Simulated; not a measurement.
# MgBe2SeS2: what a guessed cell relaxes into, part 3 of 3

The task: take a trial cell of MgBe2SeS2 to zero force and stress.

DFT PBE, scalar-relativistic, plane waves, PAW. The steps go on from the part before.

### 5 Variant: ecutrho_ratio 8, pseudopotentials.kind paw, pseudopotentials.source jth, ecutwfc left out

input.yaml reads:

```yaml
crystal:
  lattice:
    - [4.9677945522, 0.0, 0.0]
    - [0.0, 4.9677945522, 0.0]
    - [0.0, 0.0, 4.8149497941]
  atoms:
    - { symbol: Mg, position: [0.0, 0.0, 0.5] }
    - { symbol: Be, position: [0.5, 0.5, 0.2535711936] }
    - { symbol: Be, position: [0.5, 0.5, 0.7464288064] }
    - { symbol: Se, position: [0.0, 0.0, 0.0] }
    - { symbol: S, position: [0.0, 0.5, 0.0] }
    - { symbol: S, position: [0.5, 0.0, 0.0] }
basis:
  ecutrho_ratio: 8
kpoints:
  mp_grid: { grid: [8, 8, 8] }
hamiltonian:
  xc: pbe
  pseudopotentials: { kind: paw, source: jth }
scf:
  occupations: { method: gaussian, width: 0.1 }
output:
  forces: true
  eigenvalues: true
  stress: true
```

Command:

```sh
$ dft run input.yaml --threads 1 --pin off --max-ram 2560MiB --backend cpu --events-out ev --progress --plain --runs-dir out
```

The program printed, shortened:

```text
Warning: <dir> the checks of this Mg dataset prove no rule for summing its radial tables, as where they were carried onto another mesh than they were made on, and Gregory's rule is taken, under which a leading mesh point left out moves its sums only by what lay on the interval it spanned. [...]
Warning: <dir> the checks of this Be dataset prove no rule for summing its radial tables, as where they were carried onto another mesh than they were made on, and Gregory's rule is taken, under which a leading mesh point left out moves its sums only by what lay on the interval it spanned. [...]
Warning: <dir> the checks of this Se dataset prove no rule for summing its radial tables, as where they were carried onto another mesh than they were made on, and Gregory's rule is taken, under which a leading mesh point left out moves its sums only by what lay on the interval it spanned. [...]
Warning: <dir> the checks of this S dataset prove no rule for summing its radial tables, as where they were carried onto another mesh than they were made on, and Gregory's rule is taken, under which a leading mesh point left out moves its sums only by what lay on the interval it spanned. [...]
Warning: RAYON_NUM_THREADS=1 ignored (pool sized by the plan → 1); use --threads N
[...]
SCF iter   9: F=-7104.617216 eV  HF=-7104.617216 eV  |F-HF|=6.55e-9  |Δ(HF+E_count)|=   1.12e-8  Δρ=5.10e-6  dr2=3.23e-8  ethr=2.78e-10  ⟨swp⟩=15.7  Hψ=12188  notcnv=0
[...]
SCF converged after 9 iterations
Free energy (F): -7104.617216 eV
[...]
E sigma→0 (E₀):  -7104.610030 eV
Entropy (-TS):   -0.014372 eV (-2.395 meV/atom)
Fermi energy:    6.061733 eV
[...]
--- Forces (eV/Å), atoms counted from 1 ---
  atom   1  Mg     0.00000000     0.00000000     0.00000000
  atom   2  Be     0.00000000     0.00000000     0.00358523
  atom   3  Be    -0.00000000     0.00000000    -0.00358523
  atom   4  Se    -0.00000000     0.00000000     0.00000000
  atom   5  S      0.00000000     0.00000000     0.00000000
  atom   6  S     -0.00000000     0.00000000    -0.00000000
[...]
--- Stress (GPa, compression-positive) ---
       -0.047607       0.000000      -0.000000
        0.000000      -0.047607      -0.000000
       -0.000000      -0.000000      -0.010188
  P = ⅓ Tr σ = -0.0351 GPa (-0.351 kbar)
--- Band table (eV; the first three rows and the last of 75) ---
[... band rows left out ...]
[...]
```

Wall time 43 s (1 thread of Intel Xeon at 2.70GHz, shared host); peak memory 1.2 GiB.

```tsv
run	ending	energy change	pressure (GPa)	gap (eV)	force (eV/Å)	cycles	time
step 4	converged	-	0.0	0.00	0.00	-	84 s
variant	converged	not comparable	0.0	0.00	0.00	9	43 s
```

Total energies don't compare across a change of potentials; pressure, gap, moments and forces, where computed, barely move.

### 6 Results

This closing draws on all 3 parts. Changes of volume or cell count from the first structure of part 1.

```
                              quantity                                                                      value
symmetry at the end (tolerance 0.05 Å)                                               space group P4/mmm (No. 123)
                     conventional cell  a = 4.968 Å, b = 4.968 Å, c = 4.815 Å, α = 90.00°, β = 90.00°, γ = 90.00°
                                volume                                                              19.80 Å³/atom
              energy over the elements                                                              +0.46 eV/atom
                       gap on the mesh                                                               none (metal)
```

In words: The space group P4/mmm (No. 123) is kept, and the volume per atom grows by 7.0 % from the first guess. The formation energy is positive, so the separate elements lie lower. No finished test with a distortion of lower symmetry is shown, so the end may be a saddle point. Spin polarisation is off in the runs that give these values; a magnetic solution could lie lower.
